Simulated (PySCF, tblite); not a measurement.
# C₃H₉Cl₂FGa₂: geometry, infrared bands and NMR shifts

Aim: predict the infrared bands and NMR shifts of C₃H₉Cl₂FGa₂ (`[CH3][Ga@@H-]1[F+][Ga@@H-]([CH2]CCl)[Cl+]1`).

Computed with tblite 0.8.0 and PySCF 2.14.0, with density-fitted response routines of our own, on a single molecule in the gas phase. Atoms are numbered from 0 throughout.

## (1) The molecule as given

17 atoms, charge 0, multiplicity 1; geometry from: force field or distance geometry start.

Bonds of the start (Å): C0–Ga1 1.98, Ga1–F2 1.80, F2–Ga3 1.83, Ga3–C4 1.95, C4–C5 1.49, C5–Cl6 1.78, Ga3–Cl7 2.19, Cl7–Ga1 2.20, C0–H8 1.09, C0–H9 1.11, C0–H10 1.13, Ga1–H11 1.60, Ga3–H12 1.59, C4–H13 1.11, C4–H14 1.13, C5–H15 1.12, C5–H16 1.11.

## (2) Optimising the geometry with GFN2-xTB

The job: settings as JSON, then the geometry in Å.

```
{"job": {"kind": "relax", "xc": "GFN2-xTB", "basis": "xTB"}, "charge": 0, "multiplicity": 1}
C      3.043600     0.078000    -0.171400
Ga     1.942100    -1.171300     0.902900
F      0.536900    -1.698200    -0.082900
Ga    -0.126200    -0.017200     0.174100
C     -2.030500     0.031200    -0.253600
C     -2.944900     0.661300     0.734500
Cl    -2.588500     2.362700     1.100300
Cl     0.485500    -0.242900     2.265700
H      4.107400    -0.176200    -0.220200
H      2.918300     1.110100     0.228600
H      2.656900     0.065700    -1.233800
H      2.766900    -2.412600     1.479100
H      0.775100     1.072100    -0.551400
H     -2.425100    -0.976100    -0.489800
H     -2.137900     0.633000    -1.209000
H     -3.974900     0.624500     0.293100
H     -3.011600     0.068000     1.673200
```

Launch:

```bash
$ OMP_NUM_THREADS=1 python probes_run.py task.json out
```

One launch serves the whole session: the jobs run in the order shown.

Output:

```text
step      E/eV     max force
  0    -743.78999    3.410
  1    -744.18280    2.201
  2    -744.49019    0.982
  3    -744.60020    1.085
  4    -744.72512    0.808
  5    -744.80956    0.770
  6    -744.89557    0.887
  7    -744.98077    0.825
  8    -745.05414    0.641
  9    -745.10998    0.656
 10    -745.17182    0.735
 11    -745.23688    0.744
 12    -745.27761    0.627
 13    -745.30581    0.503
 14    -745.34205    0.501
 15    -745.37863    0.661
 16    -745.41550    0.657
 17    -745.44021    0.460
 18    -745.45742    0.446
 19    -745.47786    0.358
 20    -745.49805    0.322
 21    -745.51427    0.280
 22    -745.52528    0.257
 23    -745.53239    0.186
 24    -745.53920    0.211
 25    -745.54699    0.239
 26    -745.55479    0.274
 27    -745.56246    0.276
 28    -745.57040    0.240
 29    -745.57791    0.220
 30    -745.58449    0.222
 31    -745.59090    0.216
 32    -745.59721    0.201
 33    -745.60324    0.240
 34    -745.60907    0.180
 35    -745.61426    0.155
 36    -745.61867    0.126
 37    -745.62240    0.146
 38    -745.62551    0.138
 39    -745.62823    0.108
 40    -745.63083    0.117
 41    -745.63378    0.142
 42    -745.63778    0.224
 43    -745.64353    0.251
 44    -745.65099    0.200
 45    -745.65822    0.195
 46    -745.66344    0.172
 47    -745.66786    0.154
 48    -745.67195    0.186
 49    -745.67660    0.207
 50    -745.68161    0.164
 51    -745.68725    0.161
 52    -745.69147    0.160
 53    -745.69749    0.160
 54    -745.70251    0.149
 55    -745.70645    0.135
 56    -745.70886    0.118
 57    -745.71059    0.129
 58    -745.71261    0.134
 59    -745.71473    0.128
 60    -745.71735    0.137
 61    -745.71947    0.127
 62    -745.72231    0.079
 63    -745.72421    0.084
 64    -745.72555    0.085
 65    -745.72679    0.087
 66    -745.72816    0.076
 67    -745.72956    0.112
 68    -745.73075    0.126
 69    -745.73188    0.098
 70    -745.73286    0.060
 71    -745.73350    0.057
 72    -745.73395    0.053
 73    -745.73435    0.055
 74    -745.73486    0.055
 75    -745.73548    0.077
 76    -745.73623    0.098
 77    -745.73713    0.098
 78    -745.73823    0.084
 79    -745.73946    0.077
 80    -745.74065    0.077
 81    -745.74166    0.071
 82    -745.74254    0.054
 83    -745.74343    0.061
 84    -745.74418    0.056
 85    -745.74467    0.042
 86    -745.74505    0.042
 87    -745.74551    0.048
 88    -745.74611    0.071
 89    -745.74692    0.070
 90    -745.74762    0.047
 91    -745.74794    0.050
 92    -745.74828    0.047
 93    -745.74869    0.052
 94    -745.74917    0.052
 95    -745.74962    0.040
 96    -745.74997    0.036
 97    -745.75022    0.031
 98    -745.75041    0.035
 99    -745.75065    0.032
100    -745.75090    0.031
101    -745.75115    0.033
102    -745.75138    0.029
103    -745.75159    0.029
104    -745.75182    0.037
105    -745.75206    0.048
106    -745.75227    0.044
107    -745.75244    0.033
108    -745.75258    0.025
109    -745.75276    0.043
110    -745.75302    0.058
111    -745.75331    0.056
112    -745.75355    0.040
113    -745.75373    0.031
114    -745.75388    0.028
115    -745.75405    0.047
116    -745.75421    0.033
117    -745.75434    0.025
118    -745.75444    0.020
119    -745.75453    0.023
120    -745.75463    0.036
121    -745.75477    0.034
122    -745.75490    0.024
123    -745.75502    0.026
124    -745.75514    0.024
125    -745.75529    0.029
126    -745.75552    0.038
127    -745.75586    0.046
128    -745.75631    0.066
129    -745.75670    0.044
130    -745.75700    0.050
131    -745.75723    0.037
132    -745.75743    0.032
133    -745.75755    0.032
134    -745.75775    0.034
135    -745.75793    0.026
136    -745.75808    0.022
137    -745.75819    0.021
138    -745.75828    0.020
139    -745.75839    0.021
140    -745.75849    0.023
141    -745.75858    0.019
142    -745.75864    0.016
143    -745.75871    0.026
144    -745.75881    0.032
145    -745.75895    0.033
146    -745.75909    0.032
147    -745.75919    0.016
148    -745.75924    0.016
149    -745.75928    0.013
150    -745.75931    0.013
151    -745.75932    0.009
```

Along the way: (not every step is listed)

| step | energy from step 0 (eV) | largest force (eV/Å) |
| --- | --- | --- |
| 0 | 0.0000 | 3.4101 |
| 1 | -0.3928 | 2.2012 |
| 2 | -0.7002 | 0.9822 |
| 3 | -0.8102 | 1.0853 |
| 4 | -0.9351 | 0.8075 |
| 5 | -1.0196 | 0.7696 |
| 6 | -1.1056 | 0.8872 |
| 7 | -1.1908 | 0.8246 |
| 8 | -1.2641 | 0.6406 |
| 21 | -1.7243 | 0.2801 |
| 34 | -1.8191 | 0.1797 |
| 47 | -1.8779 | 0.1543 |
| 60 | -1.9274 | 0.1374 |
| 73 | -1.9444 | 0.0555 |
| 86 | -1.9551 | 0.0418 |
| 99 | -1.9607 | 0.0316 |
| 112 | -1.9636 | 0.0399 |
| 125 | -1.9653 | 0.0289 |
| 138 | -1.9683 | 0.0197 |
| 146 | -1.9691 | 0.0321 |
| 147 | -1.9692 | 0.0162 |
| 148 | -1.9692 | 0.0155 |
| 149 | -1.9693 | 0.0134 |
| 150 | -1.9693 | 0.0135 |
| 151 | -1.9693 | 0.0093 |

Close pairs (by a distance rule), those that changed most:

| bond | before (Å) | after (Å) | change (Å) |
| --- | --- | --- | --- |
| Ga3–Cl6 | 3.547 | 2.550 | -0.998 |
| Ga1–Ga3 | 2.478 | 3.302 | +0.824 |
| F2–Ga3 | 1.825 | 2.115 | +0.289 |
| Ga1–F2 | 1.796 | 1.987 | +0.191 |
| Ga1–Cl7 | 2.200 | 2.306 | +0.106 |
| Ga3–C4 | 1.952 | 2.049 | +0.096 |
| Ga3–Cl7 | 2.191 | 2.278 | +0.087 |
| Ga3–H12 | 1.589 | 1.541 | -0.048 |

The end geometry stands in the next job.

## (3) Infrared spectrum with GFN2-xTB

The job: settings as JSON, then the geometry in Å.

```
{"job": {"kind": "ir", "xc": "GFN2-xTB", "basis": "xTB"}, "charge": 0, "multiplicity": 1}
C      3.855092    -0.214062     0.002468
Ga     2.070244    -1.004500     0.495869
F      0.750919    -0.521789    -0.908942
Ga    -0.640589     0.805891    -0.030193
C     -2.311460    -0.378722     0.017517
C     -3.319600     0.512223     0.737074
Cl    -2.382135     1.811749     1.537261
Cl     0.783163     0.469348     1.715937
H      4.700170    -0.834147     0.306352
H      3.965696     0.768923     0.469723
H      3.904567    -0.078948    -1.081410
H      1.531337    -2.395622     0.916881
H     -0.198885     2.066826    -0.797644
H     -2.097716    -1.269944     0.621598
H     -2.726947    -0.737736    -0.926892
H     -4.002632     1.007646     0.048429
H     -3.888221     0.004893     1.515523
```

Output:

```text
mode    cm-1     km/mol
  1     -58.1      0.04
  2      29.8      1.49
  3      52.5      1.29
  4      62.9      0.46
  5      70.2      0.10
  6      98.9      0.02
  7     102.4      0.24
  8     122.9      1.74
  9     143.3     18.79
 10     178.1     25.93
 11     188.5      0.22
 12     236.6     84.41
 13     265.6    178.58
 14     299.8     26.84
 15     335.3      9.67
 16     461.0     49.74
 17     474.7    151.46
 18     519.5     38.13
 19     532.6     13.64
 20     540.3    227.17
 21     547.4     83.60
 22     603.3    140.29
 23     657.5     97.54
 24     673.9    186.64
 25     680.8     23.72
 26     860.6      6.40
 27    1009.8      4.73
 28    1079.6      5.84
 29    1123.7     15.79
 30    1199.6     10.72
 31    1231.0      5.49
 32    1271.7      7.59
 33    1430.2      0.38
 34    1433.4      3.51
 35    1436.2      0.46
 36    1455.9      2.25
 37    1681.4    289.60
 38    1721.2    348.26
 39    2896.8     20.47
 40    2934.5     15.56
 41    2944.2      9.27
 42    2957.4     12.53
 43    2965.8     22.39
 44    2982.3      5.93
 45    2987.9      7.39
```

The strongest bands and the atoms that carry them (share of the mass-weighted mode):

| cm⁻¹ | km/mol | atoms |
| --- | --- | --- |
| 266 | 178.6 | Cl7 38 %, F2 36 %, Ga3 15 % |
| 475 | 151.5 | H12 68 %, H11 11 % |
| 540 | 227.2 | H11 40 %, H12 24 %, C4 17 % |
| 603 | 140.3 | H14 32 %, H13 23 %, C4 21 % |
| 658 | 97.5 | H10 48 %, H8 16 %, C0 16 %, H9 16 % |
| 674 | 186.6 | H9 35 %, H8 33 %, C0 16 % |
| 1681 | 289.6 | H11 97 % |
| 1721 | 348.3 | H12 97 % |

## (4) NMR shieldings: PBE0/pcSseg-1

The job, as its differences from that of step 3:

```diff
@@ -1,2 +1,2 @@
-{"job": {"kind": "ir", "xc": "GFN2-xTB", "basis": "xTB"}, "charge": 0, "multiplicity": 1}
+{"job": {"kind": "nmr", "xc": "PBE0", "basis": "pcSseg-1"}, "charge": 0, "multiplicity": 1}
 C      3.855092    -0.214062     0.002468
```

Level: GIAO PBE0/pcSseg-1 NMR shielding, non-relativistic, gas phase.

Output:

```text
coarse grid: 70552 points
cycle   1  E = -4988.0720743788  dE = -6.200e-01  |g| = 1.508e+00  |ddm| = 3.858e+00
cycle   2  E = -4987.8180181964  dE =  2.541e-01  |g| = 2.004e+00  |ddm| = 1.855e+00
cycle   3  E = -4988.2816656077  dE = -4.636e-01  |g| = 2.823e-01  |ddm| = 1.233e+00
cycle   4  E = -4988.2926010638  dE = -1.094e-02  |g| = 9.535e-02  |ddm| = 2.094e-01
cycle   5  E = -4988.2937647683  dE = -1.164e-03  |g| = 8.343e-03  |ddm| = 6.188e-02
cycle   6  E = -4988.2937794913  dE = -1.472e-05  |g| = 3.402e-03  |ddm| = 1.305e-02
cycle   7  E = -4988.2937820296  dE = -2.538e-06  |g| = 8.499e-04  |ddm| = 3.826e-03
final grid: 143648 points
cycle   8  E = -4988.2938786251  dE = -5.614e-08  |g| = 1.120e-03  |ddm| = 2.712e-03
cycle   9  E = -4988.2938783230  dE =  3.020e-07  |g| = 1.602e-03  |ddm| = 2.195e-03
cycle  10  E = -4988.2938789264  dE = -6.034e-07  |g| = 8.713e-05  |ddm| = 1.310e-03
cycle  11  E = -4988.2938789278  dE = -1.391e-09  |g| = 2.447e-05  |ddm| = 7.096e-05
cycle  12  E = -4988.2938789279  dE = -8.276e-11  |g| = 6.454e-06  |ddm| = 2.141e-05
converged SCF energy = -4988.2938789279

GIAO shielding tensors (ppm)
atom      isotropic    diamagn.    paramagn.     s11        s22        s33       span
  0 C      187.120     253.280     -66.160    178.707    183.533    199.119     20.413
  1 Ga    1434.308    2638.423   -1204.115   1193.807   1277.687   1831.431    637.624
  2 F      328.748     479.217    -150.469    218.261    351.577    416.406    198.145
  3 Ga    1522.829    2635.716   -1112.887   1249.539   1473.512   1845.436    595.898
  4 C      152.949     253.572    -100.623    100.814    171.420    186.612     85.798
  5 C      130.293     248.059    -117.766     84.997    132.767    173.116     88.118
  6 Cl     710.242    1147.722    -437.479    343.323    839.392    948.011    604.688
  7 Cl     877.411    1151.950    -274.539    660.710    962.047   1009.476    348.766
  8 H       31.328      26.899       4.429     26.206     27.660     40.119     13.914
  9 H       31.161      30.816       0.345     25.550     30.098     37.835     12.284
 10 H       31.120      30.741       0.379     25.771     28.904     38.686     12.915
 11 H       26.089      29.016      -2.927     19.108     21.554     37.605     18.497
 12 H       26.115      28.558      -2.443     18.656     22.053     37.636     18.980
 13 H       28.804      32.721      -3.917     24.721     28.905     32.787      8.067
 14 H       29.581      31.829      -2.248     24.227     27.888     36.629     12.401
 15 H       27.390      27.819      -0.429     21.817     26.248     34.106     12.289
 16 H       27.383      27.082       0.300     21.643     26.005     34.500     12.856
```

It took 2.4 min on 1 thread of Arm Neoverse N1, shared host; peak memory 1.1 GiB.

Shifts follow as δ = σ(reference) − σ, with reference shieldings (ppm) from runs at the same level and on the same kind of geometry: ¹H TMS 31.72, ¹³C TMS 186.9, ¹⁹F CFCl3 170.9, ³⁵Cl HCl 950. The references are single molecules in the gas phase, so shifts against H2O, NH3, PH3, H3PO4 or CFCl3 are not on the usual liquid scales and can be off by tens of ppm. Atoms listed in one row are averaged.

| atoms | environment | σ (ppm) | δ (ppm) |
| --- | --- | --- | --- |
| C5 | sp3 CH2 bonded to Cl | 130.3 | 56.6 |
| C4 | sp3 CH2 bonded to Ga | 152.9 | 34.0 |
| C0 | methyl carbon bonded to Ga | 187.1 | -0.2 |
| H11 | hydrogen on a Ga bonded to C, Cl, F, in a 4-membered ring | 26.09 | 5.63 |
| H12 |  | 26.11 | 5.60 |
| H16 | hydrogen on an sp3 CH2 bonded to Cl | 27.38 | 4.33 |
| H15 | hydrogen on an sp3 CH2 bonded to Cl | 27.39 | 4.33 |
| H13 | hydrogen on an sp3 CH2 bonded to Ga | 28.80 | 2.91 |
| H14 | hydrogen on an sp3 CH2 bonded to Ga | 29.58 | 2.14 |
| H8, H9, H10 | hydrogen on a methyl carbon bonded to Ga | 31.20 | 0.51 |
| Ga1 | Ga bonded to C, Cl, F, H, in a 4-membered ring | 1434 | – |
| Ga3 |  | 1523 | – |
| F2 | fluorine bonded to 2 Ga, in a 4-membered ring | 328.7 | -157.8 |
| Cl6 |  | 710 | 240 |
| Cl7 | chlorine bonded to 2 Ga, in a 4-membered ring | 877 | 72 |

Charges from the same density, by scheme (e):

| atoms | Mulliken | IAO | Hirshfeld | ESP fit |
| --- | --- | --- | --- | --- |
| C0 | -0.69 | -0.72 | -0.24 | -0.58 |
| Ga1 | 0.85 | 0.75 | 0.42 | 0.75 |
| F2 | -0.56 | -0.52 | -0.27 | -0.44 |
| Ga3 | 0.88 | 0.65 | 0.36 | 0.62 |
| C4 | -0.63 | -0.55 | -0.19 | -0.31 |
| C5 | -0.16 | -0.22 | -0.03 | -0.23 |
| Cl6 | -0.13 | 0.01 | 0.03 | -0.09 |
| Cl7 | -0.43 | -0.21 | -0.11 | -0.25 |

Mayer bond orders: C0–Ga1 0.92, Ga1–F2 0.43, F2–Ga3 0.32, Ga3–C4 0.78, C4–C5 0.99, C5–Cl6 0.90, Ga3–Cl7 0.48, Cl7–Ga1 0.43.

The fields below are evaluated on a grid from the run's orbitals.

Frontier orbitals at PBE0/pcSseg-1, with the share of their density that lies nearest to each atom:

| orbital | energy (eV) | lies on |
| --- | --- | --- |
| HOMO | -7.89 | C4 18 %; H11, H12 about 13 % each; C0 11 % |
| LUMO | -0.25 | Cl6 27 %; C5 17 %; Ga3 15 % |

ELF in a plane through or near 7 of the atoms.

Values, 10 rows by 14 columns:
```
0.00 0.00 0.00 0.00 0.00 0.00 0.00 0.00 0.00 0.00 0.00 0.00 0.00 0.00
0.00 0.00 0.00 0.00 0.00 0.00 0.00 0.01 0.00 0.00 0.00 0.00 0.00 0.00
0.00 0.00 0.00 0.01 0.00 0.00 0.03 0.52 0.02 0.41 0.29 0.00 0.00 0.00
0.00 0.00 0.08 0.96 0.46 0.01 0.05 0.35 0.14 0.85 0.33 0.01 0.00 0.00
0.00 0.00 0.19 0.90 0.54 0.07 0.37 0.17 0.12 0.31 0.61 0.61 0.00 0.00
0.00 0.04 0.99 0.81 0.63 0.34 0.13 0.16 0.56 0.66 0.31 0.40 0.01 0.00
0.00 0.00 0.93 0.32 0.18 0.61 0.12 0.01 0.87 0.90 0.17 0.35 0.00 0.00
0.00 0.00 0.00 0.01 0.52 1.00 0.97 0.00 0.91 0.94 0.01 0.00 0.00 0.00
0.00 0.00 0.00 0.00 0.49 0.99 0.83 0.00 0.00 0.00 0.00 0.00 0.00 0.00
0.00 0.00 0.00 0.00 0.00 0.01 0.00 0.00 0.00 0.00 0.00 0.00 0.00 0.00
```
The map spans 14.7 Å across and 9.8 Å up, centred on the molecule. Atoms in the plane (x, y in Å): C0 (-3.9, 0.2), Ga1 (-2.1, -0.8), C5 (3.4, 0.1), H8 (-4.8, -0.4), H9 (-3.8, 1.1), H11 (-1.7, -2.3), H13 (2.0, -1.5).

On the surface of density 0.002 e/bohr³ the electrostatic potential runs from -1.37 V near F2 to 1.39 V near Ga1.

## (5) Summary of results

| quantity | value |
| --- | --- |
| strongest single infrared mode (GFN2-xTB) | 1721 cm⁻¹, 348 km/mol |
| zero-point energy (GFN2-xTB) | 65.0 kcal/mol |
| ¹³C shifts against TMS (PBE0/pcSseg-1) | 56.6, 34.0, -0.2 ppm |
| ¹H shifts against TMS (PBE0/pcSseg-1, means over atoms taken as alike) | 5.63, 5.60, 4.33, 4.33, 2.91, 2.14, 0.51 ppm |
| ¹⁹F shifts against CFCl3 (PBE0/pcSseg-1) | -157.8 ppm |
| ³⁵Cl shifts against HCl (PBE0/pcSseg-1) | 240, 72 ppm |
| shieldings of Ga (PBE0/pcSseg-1) | Ga1 1434.3, Ga3 1522.8 ppm |
| surface potential, least and greatest | -1.37 V and 1.39 V |

In words: Relaxing lowered the energy by 1.969 eV in 151 steps; the close pair that moved most is Ga3–Cl6, from 3.547 to 2.550 Å. The lowest mode is imaginary (58i cm⁻¹), so the xTB geometry is not a minimum. The strongest single mode, at 1721 cm⁻¹, moves mainly H12. GFN2-xTB is a fitted tight-binding method: band positions and strengths are rough. Its intensities can rank the bands wrongly. At PBE0/pcSseg-1: The widest tensor belongs to Ga1: span 638 ppm, with a paramagnetic part of -1204 ppm. Spin-orbit coupling is left out, which matters for shieldings and couplings at and beside the heavy atoms.
